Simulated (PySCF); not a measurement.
**GeHBr (SMILES [GeH][Br]) at MP2/STO-6G**

What is the vertical singlet–triplet gap of GeHBr at MP2/STO-6G? 

The calculation is run with PySCF 2.14.0.

12 further runs of the same task are left out: 3 that didn't finish, 9 set aside as unsound or not needed.

## (1) The system as given

GeHBr: 3 atoms, total charge 0, spin state singlet. As SMILES, `[GeH][Br]`. The coordinates come from a PBE0-D4/def2-TZVP relaxation.

Bond lengths: Ge1–Br2 2.339 Å, Ge1–H3 1.598 Å. Angles: Br2–Ge1–H3 93.3°.

## (2) The energy at MP2/STO-6G

The input, input.py:

```python
from pyscf import gto, mp

molecule = gto.M(
    atom='''
Ge   0.359400  -0.859900   0.094000
Br   0.673600   1.417200   0.525900
H   -1.044000  -0.622200  -0.633200
''',
    verbose=4,
    max_memory=1860,
    basis='sto-6g',
)

mf = molecule.RHF()
mf.conv_tol = 1e-10
mf.kernel()
if not mf.converged:
    mf = mf.newton().run(mf.mo_coeff, mf.mo_occ)

pt = mp.MP2(mf, frozen=18).run()
e_final = pt.e_tot
print('E = %.10f Eh' % e_final)
```

Command:

```sh
$ OMP_NUM_THREADS=1 python input.py
```

The program printed:

```text
PySCF version 2.14.0

[INPUT] num. atoms = 3
[INPUT] num. electrons = 68
[INPUT] charge = 0
[INPUT] spin (= nelec alpha-beta = 2S) = 0
[INPUT] symmetry False subgroup None
[INPUT] Mole.unit = angstrom
[INPUT] Symbol           X                Y                Z      unit          X                Y                Z       unit  Magmom
[INPUT]  1 Ge     0.359400000000  -0.859900000000   0.094000000000 AA    0.679167569169  -1.624975494513   0.177634255709 Bohr   0.0
[INPUT]  2 Br     0.673600000000   1.417200000000   0.525900000000 AA    1.272919517507   2.678119863734   0.993806968909 Bohr   0.0
[INPUT]  3 H     -1.044000000000  -0.622200000000  -0.633200000000 AA   -1.972874074046  -1.175787594704  -1.196574582075 Bohr   0.0

nuclear repulsion = 270.365367795321
number of shells = 17
number of NR pGTOs = 222
number of NR cGTOs = 37
basis = sto-6g
ecp = {}

******** <class 'pyscf.scf.hf.RHF'> ********
method = RHF
initial guess = minao
damping factor = 0
level_shift factor = 0
DIIS = <class 'pyscf.scf.diis.CDIIS'>
diis_start_cycle = 1
diis_space = 8
diis_damp = 0
SCF conv_tol = 1e-10
SCF conv_tol_grad = None
SCF max_cycles = 50
direct_scf = True
direct_scf_tol = 1e-13
Set gradient conv threshold to 1e-05
Initial guess from minao.
init E= -4618.86992930849
  HOMO = -0.519969784513919  LUMO = -0.340733417085519  gap/eV = 4.87727
cycle= 1 E= -4624.43979552039  delta_E= -5.57  |g|= 0.308  |ddm|= 1.98
  HOMO = -0.221146106523665  LUMO = 0.125174980590075  gap/eV = 9.42388
cycle= 2 E= -4624.47971063664  delta_E= -0.0399  |g|= 0.0423  |ddm|= 0.673
  HOMO = -0.242249831671639  LUMO = 0.143338261535469  gap/eV = 10.49239
cycle= 3 E= -4624.48101043069  delta_E= -0.0013  |g|= 0.0123  |ddm|= 0.113
  HOMO = -0.244973596495618  LUMO = 0.139100423440836  gap/eV = 10.45119
cycle= 4 E= -4624.48117003501  delta_E= -0.00016  |g|= 0.00376  |ddm|= 0.045
  HOMO = -0.244658081579049  LUMO = 0.140441414566345  gap/eV = 10.47909
cycle= 5 E= -4624.48118954143  delta_E= -1.95e-05  |g|= 0.000762  |ddm|= 0.0181
  HOMO = -0.244674177405147  LUMO = 0.140398767453578  gap/eV = 10.47837
cycle= 6 E= -4624.48119043864  delta_E= -8.97e-07  |g|= 0.000154  |ddm|= 0.00382
  HOMO = -0.24466629694611  LUMO = 0.140412978853147  gap/eV = 10.47854
cycle= 7 E= -4624.48119047502  delta_E= -3.64e-08  |g|= 3.69e-05  |ddm|= 0.000757
  HOMO = -0.244665585214754  LUMO = 0.140412840810013  gap/eV = 10.47852
cycle= 8 E= -4624.48119047683  delta_E= -1.81e-09  |g|= 1.26e-05  |ddm|= 0.000139
  HOMO = -0.244665535656653  LUMO = 0.140413316979466  gap/eV = 10.47853
cycle= 9 E= -4624.48119047707  delta_E= -2.38e-10  |g|= 2.44e-06  |ddm|= 5.25e-05
  HOMO = -0.244665723551651  LUMO = 0.140413076865562  gap/eV = 10.47853
cycle= 10 E= -4624.48119047706  delta_E= 1.82e-12  |g|= 5.61e-07  |ddm|= 1.05e-05
  HOMO = -0.244665701515901  LUMO = 0.14041308762682  gap/eV = 10.47853
Extra cycle  E= -4624.48119047707  delta_E= -1e-11  |g|= 2.71e-07  |ddm|= 1.36e-06
converged SCF energy = -4624.48119047707

******** <class 'pyscf.mp.mp2.RMP2'> ********
nocc = 16, nmo = 19
frozen orbitals 18
E(RMP2) = -4624.51648717459  E_corr = -0.0352966975158786
E(SCS-RMP2) = -4624.52125510957  E_corr = -0.0400646324968374
E_corr(same-spin) = -0.00264392829486573
E_corr(oppo-spin) = -0.0326527692210129
E = -4624.5164871746 Eh
```

Run time: 2.3 s. Hardware: 1 thread of Arm Neoverse V1, shared host; peak memory 0.12 GiB.

## (3) The triplet at the same level

The input, input.py:

```python
from pyscf import gto, scf, mp

system = gto.M(
    atom='Ge 0.359400 -0.859900 0.094000; Br 0.673600 1.417200 0.525900; H -1.044000 -0.622200 -0.633200',
    max_memory=1860,
    charge=0,
    spin=2,
    verbose=4,
    basis='sto-6g',
)

mf = scf.UHF(system)
mf.conv_tol = 1e-10
mf.kernel()
if not mf.converged:
    mf = mf.newton().run(mf.mo_coeff, mf.mo_occ)

pt = mp.MP2(mf, frozen=18).run()
e_final = pt.e_tot
print('Final energy', e_final)
```

Command:

```sh
$ OMP_NUM_THREADS=1 python input.py
```

The program printed:

```text
PySCF version 2.14.0

[INPUT] num. atoms = 3
[INPUT] num. electrons = 68
[INPUT] charge = 0
[INPUT] spin (= nelec alpha-beta = 2S) = 2
[INPUT] symmetry False subgroup None
[INPUT] Mole.unit = angstrom
[INPUT] Symbol           X                Y                Z      unit          X                Y                Z       unit  Magmom
[INPUT]  1 Ge     0.359400000000  -0.859900000000   0.094000000000 AA    0.679167569169  -1.624975494513   0.177634255709 Bohr   0.0
[INPUT]  2 Br     0.673600000000   1.417200000000   0.525900000000 AA    1.272919517507   2.678119863734   0.993806968909 Bohr   0.0
[INPUT]  3 H     -1.044000000000  -0.622200000000  -0.633200000000 AA   -1.972874074046  -1.175787594704  -1.196574582075 Bohr   0.0

nuclear repulsion = 270.365367795321
number of shells = 17
number of NR pGTOs = 222
number of NR cGTOs = 37
basis = sto-6g
ecp = {}

[... 20 lines left out ...]
WARN: HOMO -0.340733417085519 >= LUMO -0.519969784513919
[... 54 lines left out ...]
converged SCF energy = -4624.44139855167  <S^2> = 2.0050609  2S+1 = 3.003372
[... 1 line left out ...]
******** <class 'pyscf.mp.ump2.UMP2'> ********
nocc = (np.int64(17), np.int64(15)), nmo = (19, 19)
frozen orbitals 18
E(UMP2) = -4624.46572192982  E_corr = -0.0243233781588672
E(SCS-UMP2) = -4624.46908138948  E_corr = -0.0276828378097656
E_corr(same-spin) = -0.00173678767024042
E_corr(oppo-spin) = -0.0225865904886268
Final energy -4624.465721929824
```

It took 2.4 s on 1 thread of Arm Neoverse V1, shared host; peak memory 0.12 GiB.

## (4) Results

At MP2/STO-6G, 18 core orbitals frozen:

| quantity | value |
| --- | --- |
| singlet: total energy | -4624.51649 Eh |
| singlet: dipole moment (Hartree–Fock density) | 2.22 D |
| singlet: HOMO energy (Hartree–Fock orbitals) | -6.66 eV |
| singlet: LUMO energy (Hartree–Fock orbitals) | 3.82 eV |
| singlet: HOMO–LUMO gap (Hartree–Fock orbitals) | 10.48 eV |
| singlet: correlation energy (18 core orbitals frozen) | -35.3 mEh |
| triplet: total energy | -4624.46572 Eh |
| triplet: dipole moment (Hartree–Fock density) | 3.35 D |
| triplet: HOMO energy (Hartree–Fock orbitals) (highest over α and β) | -5.66 eV |
| triplet: LUMO energy (Hartree–Fock orbitals) (lowest over α and β) | 2.69 eV |
| triplet: correlation energy (18 core orbitals frozen) | -24.3 mEh |
| triplet: ⟨S²⟩ of the reference determinant | 2.005 |
| vertical energy of the triplet above the singlet | 1.381 eV |

**Reading.** At this shape the triplet lies 1.38 eV (133 kJ/mol) above the singlet. In a minimal basis such a difference can be off by several eV, whatever the method.
